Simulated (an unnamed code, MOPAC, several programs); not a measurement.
# What each method gives for Lu2ScN3 (ordering on rocksalt)

Lu2ScN3 as one 6-atom ordering (I4/mmm) on the rocksalt lattice, relaxed with r2SCAN in the unnamed code, was computed with several methods. The symmetry is I4/mmm (No. 139, tetragonal); a = 3.302 Å, c = 13.961 Å in the conventional setting, 12.68 Å³ an atom. Sc has 6 N at 2.28–2.33 Å; N has 1 Sc at 2.28 Å and 5 Lu at 2.33–2.41 Å; Lu has 6 N at 2.29–2.41 Å; N has 2 Lu at 2.29 Å and 4 Sc at 2.33 Å. The cell comes from a prototype generator: it can be a known phase or a hypothetical one. Spin polarisation is off.

Space group I4/mmm (No. 139). a = 3.302 Å, b = 3.302 Å, c = 13.961 Å, α = 90.00°, β = 90.00°, γ = 90.00°

| atom | site | symmetry | x | y | z |
| --- | --- | --- | --- | --- | --- |
| Sc | 2a | 4/mmm | 0.0000 | 0.0000 | 0.0000 |
| N | 4e | 4mm | 0.5000 | 0.5000 | 0.3369 |
| Lu | 4e | 4mm | 0.0000 | 0.0000 | 0.3359 |
| N | 2b | 4/mmm | 0.5000 | 0.5000 | 0.0000 |

Gaps and times are for a single point on this cell; volume and bulk modulus come from each method's own relaxation or energy curve at fixed shape, which is too stiff where a cell has free coordinates or axes. Times are rough, from shared hosts (Arm Neoverse V2), and each method has its own mesh and cell size. A double dagger marks a value from a curve with shape and coordinates held. PM7 (MOPAC): levels, charges or heat of formation failed a check of plausibility, so no values are given. PM7 (MOPAC) treats a cluster of cells at its zone centre, which samples few k points: where these miss a band edge, the gap comes out too large for that reason alone. Gaps from k meshes are read at a limited set of points (mesh, symmetry points, PBE's band edges), so each method's own least gap may be somewhat smaller. xTB and the PM methods were fitted mostly to molecules, and can miss a solid's gap by electronvolts. d marks a direct gap, i an indirect one (no mark: not told apart), a dash a value that wasn't computed or didn't pass its checks.

| method | kind | gap (eV) | own volume (Å³/atom) | bulk modulus (GPa) | atoms computed | processor time |
| --- | --- | --- | --- | --- | --- | --- |
| light PBE (260 eV, its own mesh) | light plane-wave | overlap 0.08 | – | – | 6 | 2.2 s |
| PBE | semilocal | overlap 0.19 | 12.86 | 177‡ | 6 | 26 s |
| r2SCAN | semilocal | 0.15 i | 12.68 | 193‡ | 6 | 54 s |
| PM7 (MOPAC) | semi-empirical | – | – | – | 108 | – |

Runs without a result: GFN1-xTB (tblite) (single point), GFN2-xTB (tblite) (single point).

With PBE the bands overlap or touch, or nearly. Semilocal functionals can close a real gap, so this doesn't show a metal; small gaps of other methods may in turn close between the points read or with spin-orbit coupling, and the solid may be a semimetal.

The runs are scalar-relativistic, without spin-orbit coupling.
